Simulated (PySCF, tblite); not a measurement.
# C6H12BFSi2: geometry, infrared bands and NMR shifts

What infrared bands and NMR shifts should C6H12BFSi2 (`C#CCC[Si]1(BF)C[SiH2]C1`) show?

The runs use tblite 0.8.0 and PySCF 2.14.0, with density-fitted response routines of our own; the level of theory stands in each step. All values are computed, except where a source is named. Atoms count from 0, in the outputs and in this text.

**1. Starting geometry**

22 atoms, charge 0, multiplicity 1; geometry from: force field or distance geometry start.

Bonds of the start (Å): C0–C1 1.21, C1–C2 1.46, C2–C3 1.54, C3–Si4 1.88, Si4–B5 1.94, B5–F6 1.44, Si4–C7 1.86, C7–Si8 1.86, Si8–C9 1.86, C9–Si4 1.86, C0–H10 1.05, C2–H11 1.11, C2–H12 1.11, C3–H13 1.11, C3–H14 1.11, B5–H15 1.18, C7–H16 1.11, C7–H17 1.11, Si8–H18 1.47, Si8–H19 1.47, C9–H20 1.11, C9–H21 1.11.

**2. Optimising the geometry with GFN2-xTB**

The job: settings as JSON, then the geometry in Å.

```
{"job": {"kind": "relax", "xc": "GFN2-xTB", "basis": "xTB"}, "charge": 0, "multiplicity": 1}
C      4.460300     0.125400    -1.148900
C      3.389200    -0.086800    -0.622500
C      2.116700    -0.362200     0.042500
C      0.955600    -0.074800    -0.935000
Si    -0.698900    -0.407100    -0.098800
B     -0.991600    -2.240000     0.456200
F     -2.224800    -2.605000     1.098700
C     -2.118400     0.304700    -1.074000
Si    -2.535400     1.562500     0.233000
C     -1.117000     0.853600     1.209600
H      5.377000     0.319200    -1.619800
H      2.016900     0.290700     0.935800
H      2.083000    -1.419400     0.373500
H      1.043000    -0.739700    -1.821700
H      0.977800     0.987600    -1.253200
H     -0.152200    -3.050700     0.288300
H     -2.941000    -0.433500    -1.214500
H     -1.792600     0.769200    -2.023800
H     -2.274600     2.942400    -0.213700
H     -3.831300     1.298700     0.877800
H     -1.452500     0.387400     2.154400
H     -0.299600     1.597200     1.348500
```

The run is started by

```bash
$ OMP_NUM_THREADS=1 python probes_run.py task.json out
```

One launch serves the whole session: the jobs run in the order shown.

The log of the run:

```text
step      E/eV     max force
  0    -769.39341    3.196
  1    -769.70341    3.912
  2    -769.52422    5.573
  3    -769.86579    0.809
  4    -769.91023    0.633
  5    -769.98418    1.032
  6    -770.02775    0.514
  7    -770.04738    0.350
  8    -770.06223    0.264
  9    -770.06860    0.194
 10    -770.07206    0.156
 11    -770.07451    0.101
 12    -770.07707    0.116
 13    -770.07946    0.106
 14    -770.08142    0.097
 15    -770.08267    0.066
 16    -770.08346    0.052
 17    -770.08414    0.051
 18    -770.08482    0.069
 19    -770.08537    0.051
 20    -770.08570    0.040
 21    -770.08589    0.028
 22    -770.08603    0.024
 23    -770.08613    0.019
 24    -770.08619    0.016
 25    -770.08626    0.018
 26    -770.08634    0.026
 27    -770.08643    0.024
 28    -770.08652    0.020
 29    -770.08657    0.012
 30    -770.08661    0.015
 31    -770.08665    0.014
 32    -770.08668    0.012
 33    -770.08670    0.013
 34    -770.08672    0.015
 35    -770.08675    0.014
 36    -770.08678    0.014
 37    -770.08680    0.014
 38    -770.08683    0.016
 39    -770.08686    0.016
 40    -770.08689    0.012
 41    -770.08691    0.010
 42    -770.08693    0.012
 43    -770.08696    0.016
 44    -770.08700    0.016
 45    -770.08705    0.019
 46    -770.08711    0.015
 47    -770.08715    0.015
 48    -770.08719    0.013
 49    -770.08721    0.008
```

Step by step: (not every step is listed) (the energy doesn't fall at every step)

```tsv
step	energy from step 0 (eV)	largest force (eV/Å)
0	0.0000	3.1959
1	-0.3100	3.9120
2	-0.1308	5.5726
3	-0.4724	0.8086
4	-0.5168	0.6328
5	-0.5908	1.0321
6	-0.6343	0.5140
7	-0.6540	0.3495
8	-0.6688	0.2639
11	-0.6811	0.1014
14	-0.6880	0.0972
17	-0.6907	0.0509
20	-0.6923	0.0402
23	-0.6927	0.0193
26	-0.6929	0.0261
29	-0.6932	0.0121
32	-0.6933	0.0116
35	-0.6933	0.0144
38	-0.6934	0.0160
41	-0.6935	0.0100
44	-0.6936	0.0163
45	-0.6936	0.0188
46	-0.6937	0.0150
47	-0.6937	0.0150
48	-0.6938	0.0134
49	-0.6938	0.0083
```

Close pairs (by a distance rule), those that changed most:

```tsv
bond	before (Å)	after (Å)	change (Å)
B5–F6	1.438	1.317	-0.121
Si4–C9	1.864	1.939	+0.075
Si4–C7	1.864	1.936	+0.073
Si8–C9	1.862	1.918	+0.055
C7–Si8	1.861	1.915	+0.054
Si4–B5	1.937	1.971	+0.034
C3–Si4	1.883	1.915	+0.032
C7–H16	1.114	1.087	-0.028
```

The final coordinates are the input of the step that follows.

**3. Vibrational analysis with GFN2-xTB**

The job: settings as JSON, then the geometry in Å.

```
{"job": {"kind": "ir", "xc": "GFN2-xTB", "basis": "xTB"}, "charge": 0, "multiplicity": 1}
C      4.441062     0.132299    -1.166672
C      3.409634    -0.098425    -0.605218
C      2.137840    -0.365608     0.033816
C      0.966999    -0.085771    -0.912741
Si    -0.719636    -0.458241    -0.085684
B     -0.967817    -2.330597     0.478157
F     -2.105614    -2.676276     1.043503
C     -2.156294     0.311743    -1.130922
Si    -2.562342     1.598955     0.227969
C     -1.107461     0.887845     1.255239
H      5.351891     0.331242    -1.646952
H      2.052030     0.261843     0.925071
H      2.114675    -1.411124     0.355138
H      1.092676    -0.690181    -1.812710
H      1.010888     0.956424    -1.229838
H     -0.203848    -3.223234     0.369944
H     -2.969789    -0.372710    -1.355255
H     -1.841305     0.741394    -2.077637
H     -2.386763     2.993797    -0.181887
H     -3.874528     1.420772     0.851871
H     -1.393378     0.501041     2.230072
H     -0.299332     1.594200     1.427022
```

The log of the run:

```text
mode    cm-1     km/mol
  1      19.6      1.10
  2      27.6      0.17
  3      43.4      0.42
  4      57.8      0.18
  5      71.8      0.27
  6     109.7      0.56
  7     114.0      0.26
  8     157.6      0.85
  9     177.5      1.85
 10     223.2      2.86
 11     302.6      0.13
 12     316.8      8.71
 13     347.8      2.28
 14     432.2     30.13
 15     434.4      9.39
 16     487.1      0.00
 17     585.4     19.50
 18     598.0     21.84
 19     601.0     31.33
 20     622.7     37.03
 21     638.4     21.25
 22     646.8     27.35
 23     674.1     29.10
 24     678.8     99.97
 25     689.6     45.80
 26     720.0     82.54
 27     747.6    142.88
 28     753.6    215.47
 29     775.4    256.57
 30     790.4     76.44
 31     904.8     10.76
 32     912.0      3.64
 33     951.9      2.72
 34     986.0     15.47
 35    1067.2      3.02
 36    1068.9     87.40
 37    1073.9     44.28
 38    1084.2      0.11
 39    1121.8      5.71
 40    1213.0     14.26
 41    1253.7      0.21
 42    1262.3    209.17
 43    1322.8      2.53
 44    1455.3      0.00
 45    1461.2      2.60
 46    1463.1      2.13
 47    1483.8      1.77
 48    2237.8    489.82
 49    2249.2    266.91
 50    2293.8     23.59
 51    2561.3    152.55
 52    2938.7     26.63
 53    2958.0     28.44
 54    2975.8     48.43
 55    2993.9     23.74
 56    3003.9     23.35
 57    3010.8     60.93
 58    3011.5     13.74
 59    3017.8     18.03
 60    3398.1      1.89
```

Which atoms move in the most intense modes:

```tsv
cm⁻¹	km/mol	atoms
679	100.0	C7 20 %, H10 17 %
748	142.9	C7 29 %, H19 19 %, H18 16 %, Si4 12 %
754	215.5	C9 17 %, Si4 14 %, Si8 13 %
775	256.6	C3 21 %, H18 18 %, Si4 17 %, H19 10 %
1262	209.2	B5 66 %, F6 26 %
2238	489.8	H18 69 %, H19 27 %
2249	266.9	H19 70 %, H18 28 %
2561	152.6	H15 92 %
```

**4. Shielding tensors: PBE0/pcSseg-1**

Settings changed since step 3:

```diff
@@ -1,2 +1,2 @@
-{"job": {"kind": "ir", "xc": "GFN2-xTB", "basis": "xTB"}, "charge": 0, "multiplicity": 1}
+{"job": {"kind": "nmr", "xc": "PBE0", "basis": "pcSseg-1"}, "charge": 0, "multiplicity": 1}
 C      4.441062     0.132299    -1.166672
```

Level: GIAO PBE0/pcSseg-1 NMR shielding, non-relativistic, gas phase.

The log of the run:

```text
coarse grid: 19376 points
cycle   1  E = -938.6033875208  dE =  1.003e+00  |g| = 7.201e-01  |ddm| = 4.450e+00
cycle   2  E = -938.5146114829  dE =  8.878e-02  |g| = 9.745e-01  |ddm| = 1.598e+00
cycle   3  E = -938.7201734134  dE = -2.056e-01  |g| = 1.163e-01  |ddm| = 9.560e-01
cycle   4  E = -938.7227753708  dE = -2.602e-03  |g| = 3.614e-02  |ddm| = 1.357e-01
cycle   5  E = -938.7229868477  dE = -2.115e-04  |g| = 1.760e-02  |ddm| = 4.639e-02
cycle   6  E = -938.7230570280  dE = -7.018e-05  |g| = 6.041e-03  |ddm| = 1.831e-02
cycle   7  E = -938.7230655023  dE = -8.474e-06  |g| = 1.748e-03  |ddm| = 5.354e-03
final grid: 178376 points
cycle   8  E = -938.7861041882  dE = -6.029e-05  |g| = 8.587e-03  |ddm| = 4.738e-02
cycle   9  E = -938.7860925754  dE =  1.161e-05  |g| = 1.089e-02  |ddm| = 1.866e-02
cycle  10  E = -938.7861228828  dE = -3.031e-05  |g| = 1.482e-03  |ddm| = 1.071e-02
cycle  11  E = -938.7861233621  dE = -4.794e-07  |g| = 6.303e-04  |ddm| = 1.639e-03
cycle  12  E = -938.7861234560  dE = -9.391e-08  |g| = 1.623e-04  |ddm| = 5.843e-04
cycle  13  E = -938.7861234627  dE = -6.666e-09  |g| = 3.614e-05  |ddm| = 1.895e-04
cycle  14  E = -938.7861234630  dE = -2.840e-10  |g| = 1.211e-05  |ddm| = 4.938e-05
converged SCF energy = -938.7861234630

GIAO shielding tensors (ppm)
atom      isotropic    diamagn.    paramagn.     s11        s22        s33       span
  0 C      112.409     256.771    -144.362     40.228     45.317    251.682    211.454
  1 C       96.083     255.260    -159.177    -10.747      1.567    297.429    308.175
  2 C      171.227     250.973     -79.746    159.075    170.469    184.138     25.063
  3 C      165.348     256.616     -91.268    150.192    159.821    186.030     35.838
  4 Si     366.751     882.636    -515.885    329.685    380.018    390.551     60.867
  5 B       27.893     192.416    -164.523    -60.314     55.394     88.599    148.913
  6 F      119.072     464.042    -344.970   -140.295    -70.504    568.015    708.310
  7 C      192.159     257.854     -65.695    179.408    193.217    203.853     24.445
  8 Si     378.416     880.444    -502.027    346.924    358.483    429.842     82.918
  9 C      192.522     256.961     -64.439    182.324    191.858    203.384     21.061
 10 H       30.245      33.732      -3.487     24.988     25.089     40.657     15.669
 11 H       29.435      30.117      -0.682     23.370     30.928     34.008     10.637
 12 H       29.366      28.240       1.126     23.214     29.752     35.133     11.919
 13 H       30.338      33.071      -2.733     25.935     30.037     35.040      9.105
 14 H       30.400      34.609      -4.209     26.130     30.668     34.403      8.273
 15 H       25.221      29.443      -4.222     22.619     23.906     29.138      6.519
 16 H       31.349      30.679       0.670     27.685     27.872     38.489     10.804
 17 H       31.463      32.293      -0.830     27.118     29.256     38.015     10.898
 18 H       26.655      29.095      -2.440     23.653     24.241     32.071      8.418
 19 H       26.659      29.001      -2.342     23.620     24.450     31.908      8.288
 20 H       31.373      31.465      -0.091     27.713     28.002     38.405     10.692
 21 H       31.482      33.051      -1.569     27.014     29.710     37.720     10.705
```

It took 47 s on 1 thread of Arm Neoverse V2, shared host; peak memory 1.1 GiB.

The references, computed at this level on geometries of the same kind, shield at (ppm): ¹H TMS 31.72, ¹³C TMS 186.9, ²⁹Si TMS 349.2, ¹⁹F CFCl3 170.9, ¹¹B BF3·OEt2 100.1. Their shielding less the atom's gives the shift. The references are single molecules in the gas phase, so shifts against H2O, NH3, PH3, H3PO4 or CFCl3 are not on the usual liquid scales and can be off by tens of ppm. Atoms listed in one row are averaged.

```tsv
atoms	environment	σ (ppm)	δ (ppm)	δ scaled to CDCl3
C1	alkyne carbon	96.1	90.8	86.7
C0	terminal alkyne carbon	112.4	74.5	70.8
C3	sp3 CH2 bonded to Si	165.3	21.6	19.1
C2	propargylic sp3 CH2	171.2	15.7	13.4
C7, C9	sp3 CH2 bonded to 2 Si	192.3	-5.4	-7.2
H15	hydrogen on a boron bonded to F, Si	25.22	6.50	–
H18	hydrogen on a silicon bonded to 2 C, in a 4-membered ring	26.65	5.06	–
H19	hydrogen on a silicon bonded to 2 C, in a 4-membered ring	26.66	5.06	–
H11, H12	hydrogen on a propargylic sp3 CH2	29.40	2.32	2.29
H10	hydrogen on a terminal alkyne carbon	30.24	1.47	1.49
H13, H14	hydrogen on an sp3 CH2 bonded to Si	30.37	1.35	1.38
H16, H20	hydrogen on an sp3 CH2 bonded to 2 Si	31.36	0.36	0.44
H17, H21	hydrogen on an sp3 CH2 bonded to 2 Si	31.47	0.24	0.34
Si4	silicon bonded to 3 C, B, in a 4-membered ring	366.8	-17.6	–
Si8	silicon bonded to 2 C, 2 H, in a 4-membered ring	378.4	-29.3	–
B5	boron bonded to F, Si, H	27.9	72.2	–
F6	fluorine bonded to B	119.1	51.9	–
```

The scaled column applies a straight-line fit of computed shieldings to shifts measured in CDCl3, and one for carbons that bear F (root-mean-square error 0.16 ppm for H, 1.9 ppm for C).

The run also stored atomic charges by several schemes (e):

```tsv
atoms	Mulliken	IAO	Hirshfeld	ESP fit
C0	-0.38	-0.26	-0.13	-0.51
C1	0.18	-0.02	-0.04	0.03
C2	-0.19	-0.27	-0.05	0.03
C3	-0.53	-0.52	-0.15	-0.35
Si4	0.76	0.86	0.32	0.52
B5	0.34	0.16	0.16	0.33
F6	-0.27	-0.28	-0.12	-0.21
C7, C9	-0.83	-0.82	-0.26	-0.69
Si8	0.67	0.77	0.35	0.62
```

Mayer bond orders: C0–C1 2.52, C1–C2 1.16, C2–C3 1.03, C3–Si4 0.90, Si4–B5 0.94, B5–F6 1.14, Si4–C7 0.91, C7–Si8 0.91, Si8–C9 0.91, C9–Si4 0.91.

Ring of atoms Si4, C7, Si8, C9: NICS(0) 1.2, NICS(1) -0.5, NICS(1)zz 6.0 ppm (means of both faces).

**5. Outcome**

```
                                                               quantity                                               value
                              strongest single infrared mode (GFN2-xTB)                               2238 cm⁻¹, 490 km/mol
                                           zero-point energy (GFN2-xTB)                                       99.5 kcal/mol
¹³C shifts against TMS (PBE0/pcSseg-1, means over atoms taken as alike)                    90.8, 74.5, 21.6, 15.7, -5.4 ppm
 ¹H shifts against TMS (PBE0/pcSseg-1, means over atoms taken as alike)  6.50, 5.06, 5.06, 2.32, 1.47, 1.35, 0.36, 0.24 ppm
                                ²⁹Si shifts against TMS (PBE0/pcSseg-1)                                    -17.6, -29.3 ppm
                            ¹¹B shifts against BF3·OEt2 (PBE0/pcSseg-1)                                            72.2 ppm
                               ¹⁹F shifts against CFCl3 (PBE0/pcSseg-1)                                            51.9 ppm
```

What this shows: The optimisation took 49 steps and gained 0.694 eV; among the close pairs (by a distance rule), B5–F6 changed most, from 1.438 to 1.317 Å. All 60 modes are real, so the xTB geometry is a minimum. The strongest single mode, at 2238 cm⁻¹, moves mainly H18. Unscaled tight-binding wavenumbers are off by several per cent, some by more. Its intensities can rank the bands wrongly. At PBE0/pcSseg-1: The widest tensor belongs to F6: span 708 ppm, with a paramagnetic part of -345 ppm.
